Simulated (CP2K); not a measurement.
# BBr2F (dibromofluoroborane): PM6

What is the vertical singlet–triplet gap of BBr2F (dibromofluoroborane) at PM6? 

Program for the calculation: CP2K 2026.2.

15 further runs of the same task are left out: 11 that didn't finish, 4 set aside as unsound or not needed.

## Step 1: The structure to begin with

BBr2F has 4 atoms, charge 0, and is taken as a singlet. As SMILES, `FB(Br)Br`. The shape is that of a PBE0-D4/def2-TZVP optimisation.

Bond lengths: F1–B2 1.308 Å, B2–Br3 1.901 Å, B2–Br4 1.901 Å. Angles: F1–B2–Br3 119.1°, F1–B2–Br4 119.1°, Br3–B2–Br4 121.7°.

## Step 2: A single-point energy at PM6

Input file molecule.pdb:

```
HETATM    1 F    MOL A   1       1.317   0.466   0.364  1.00  0.00           F
HETATM    2 B    MOL A   1       0.124   0.044   0.034  1.00  0.00           B
HETATM    3 Br   MOL A   1      -0.483  -1.629   0.701  1.00  0.00          BR
HETATM    4 Br   MOL A   1      -0.957   1.120  -1.100  1.00  0.00          BR
END
```

Input file molecule.inp:

```
&GLOBAL
  PROJECT molecule
  RUN_TYPE ENERGY
  PRINT_LEVEL MEDIUM
&END GLOBAL
&FORCE_EVAL
  METHOD Quickstep
  &DFT
    &QS
      METHOD PM6
      EPS_DEFAULT 1.0E-10
      &SE
        &COULOMB
          CUTOFF [angstrom] 50
          RC_RANGE [angstrom] 0
        &END COULOMB
        &EXCHANGE
          CUTOFF [angstrom] 50
          RC_RANGE [angstrom] 0
        &END EXCHANGE
      &END SE
    &END QS
    ! no periodic images
    &POISSON
      PERIODIC NONE
      POISSON_SOLVER ANALYTIC
    &END POISSON
    ! SCF settings
    &SCF
      SCF_GUESS ATOMIC
      EPS_SCF 1.0E-06
      MAX_SCF 100
      ADDED_MOS 4
      &DIAGONALIZATION
        ALGORITHM STANDARD
      &END DIAGONALIZATION
      &MIXING
        METHOD DIRECT_P_MIXING
        ALPHA 0.4
      &END MIXING
    &END SCF
    &PRINT
      &MOMENTS
        PERIODIC F
        REFERENCE COM
        MAX_MOMENT 1
      &END MOMENTS
      &MO ON
        ENERGIES T
        OCCUPATION_NUMBERS T
        NDIGITS 6
        &EACH
          QS_SCF 0
        &END EACH
        ADD_LAST NUMERIC
      &END MO
      &HIRSHFELD OFF
      &END HIRSHFELD
    &END PRINT
  &END DFT
  ! atoms, cell and kinds
  &SUBSYS
    ! vacuum box
    &CELL
      ABC 12.3 12.7 11.8
      PERIODIC NONE
    &END CELL
    &TOPOLOGY
      COORD_FILE_NAME molecule.pdb
      COORD_FILE_FORMAT PDB
      CONN_FILE_FORMAT OFF
      &CENTER_COORDINATES
      &END CENTER_COORDINATES
    &END TOPOLOGY
  &END SUBSYS
&END FORCE_EVAL
```

Started as:

```
OMP_NUM_THREADS=1 cp2k.psmp molecule.inp > molecule.out
```

The log of the run:

```text
CP2K| version string:                                       CP2K version 2026.2
[...]
 GLOBAL| Method name                                                        CP2K
[...]
 GLOBAL| Run type                                                         ENERGY
[...]
                             - Atoms:                                          4
[...]
                             - Spherical basis functions:                     26
[...]
 Number of electrons:                                                         24
[...]
     1 P_Mix/Diag. 0.40E+00    0.0     0.53489435       -33.8085724776 -3.38E+01
[...]
    17 DIIS/Diag.  0.11E-06    0.0     0.00000032       -36.2243556640 -4.67E-12
  *** SCF run converged in    17 steps ***
  Core-core repulsion energy [eV]:                           1027.50250813067805
  Core Hamiltonian energy [eV]:                             -1584.03643454052917
  Two-electron integral energy [eV]:                         -858.36184104038193
  Electronic energy [eV]:                                   -2013.21735506072014
  Total energy [eV]:                                         -985.71484693004220
  Atomic reference energy [eV]:                               980.63885045421841
  Heat of formation [kcal/mol]:                              -117.05526879955217
[...]
 SE_DIPOLE| Moment [Debye]          0.09451551       0.03363401       0.02601214
 SE_DIPOLE| Derivative [a.u.]       0.00000000       0.00000000       0.00000000
 ENERGY| Total FORCE_EVAL ( QS ) energy [hartree]            -36.224355664019072
[...]
```

It took 0.26 s on 1 thread of Arm Neoverse V1, shared host.

## Step 3: The triplet

molecule.pdb is that of step 2.

Input file qs.inp:

```
&FORCE_EVAL
 METHOD QS
 &DFT
  MULTIPLICITY 3
  UNRESTRICTED_KOHN_SHAM T
  &QS
   METHOD PM6
   EPS_DEFAULT 1.0E-10
   &SE
    &COULOMB
     CUTOFF [angstrom] 50
     RC_RANGE [angstrom] 0
    &END COULOMB
    &EXCHANGE
     CUTOFF [angstrom] 50
     RC_RANGE [angstrom] 0
    &END EXCHANGE
   &END SE
  &END QS
  &POISSON
   PERIODIC NONE
   POISSON_SOLVER ANALYTIC
  &END POISSON
  &SCF
   SCF_GUESS ATOMIC
   EPS_SCF 1.0E-06
   MAX_SCF 100
   ADDED_MOS 4
   &DIAGONALIZATION
    ALGORITHM STANDARD
   &END DIAGONALIZATION
   &MIXING
    METHOD DIRECT_P_MIXING
    ALPHA 0.4
   &END MIXING
  &END SCF
  &PRINT
   &MOMENTS
    PERIODIC F
    REFERENCE COM
    MAX_MOMENT 1
   &END MOMENTS
   &MO ON
    ENERGIES T
    OCCUPATION_NUMBERS T
    NDIGITS 6
    &EACH
     QS_SCF 0
    &END EACH
    ADD_LAST NUMERIC
   &END MO
   &HIRSHFELD OFF
   &END HIRSHFELD
  &END PRINT
 &END DFT
 &SUBSYS
  &CELL
   ABC 12.3 12.7 11.8
   PERIODIC NONE
  &END CELL
  &TOPOLOGY
   COORD_FILE_NAME molecule.pdb
   COORD_FILE_FORMAT PDB
   CONN_FILE_FORMAT OFF
   &CENTER_COORDINATES
   &END CENTER_COORDINATES
  &END TOPOLOGY
 &END SUBSYS
&END FORCE_EVAL

&GLOBAL
 PROJECT_NAME qs
 RUN_TYPE ENERGY
 PRINT_LEVEL MEDIUM
&END GLOBAL
```

Started as:

```
OMP_NUM_THREADS=1 cp2k.psmp -i qs.inp > qs.out 2>&1
```

The log of the run:

```text
CP2K| version string:                                       CP2K version 2026.2
[...]
 GLOBAL| Method name                                                        CP2K
[...]
 GLOBAL| Run type                                                         ENERGY
[...]
                             - Atoms:                                          4
[...]
                             - Spherical basis functions:                     26
[...]
 Number of electrons:                                                         13
[...]
     1 P_Mix/Diag. 0.40E+00    0.0     0.60955391       -33.8085724776 -3.38E+01
[...]
    20 DIIS/Diag.  0.19E-06    0.0     0.00000078       -36.1275375069 -4.26E-12
  *** SCF run converged in    20 steps ***
  Core-core repulsion energy [eV]:                           1027.50250813067805
  Core Hamiltonian energy [eV]:                             -1572.61268759020300
  Two-electron integral energy [eV]:                         -875.94022286726397
  Electronic energy [eV]:                                   -2010.58279902383470
  Total energy [eV]:                                         -983.08029089315687
  Atomic reference energy [eV]:                               980.63885045421841
  Heat of formation [kcal/mol]:                               -56.30095848158862
[...]
 SE_DIPOLE| Moment [Debye]          0.61175971       0.21653474       0.16914752
 SE_DIPOLE| Derivative [a.u.]       0.00000000       0.00000000       0.00000000
 ENERGY| Total FORCE_EVAL ( QS ) energy [hartree]            -36.127537506928157
[...]
```

It took 0.28 s on 1 thread of Arm Neoverse V1, shared host.

## Step 4: Summary of results

At PM6:

| quantity | value |
| --- | --- |
| singlet: total energy | -36.22436 Eh |
| singlet: dipole moment | 0.10 D |
| singlet: HOMO energy | -10.87 eV |
| singlet: LUMO energy | -2.09 eV |
| singlet: HOMO–LUMO gap | 8.78 eV |
| singlet: heat of formation | -117.1 kcal/mol |
| triplet: total energy | -36.12754 Eh |
| triplet: dipole moment | 0.67 D |
| triplet: HOMO energy (highest over α and β) | -8.22 eV |
| triplet: LUMO energy (lowest over α and β) | -4.69 eV |
| triplet: heat of formation | -56.3 kcal/mol |
| vertical energy of the triplet above the singlet | 2.635 eV |

What this shows: At this shape the triplet lies 2.63 eV (61 kcal/mol) above the singlet.
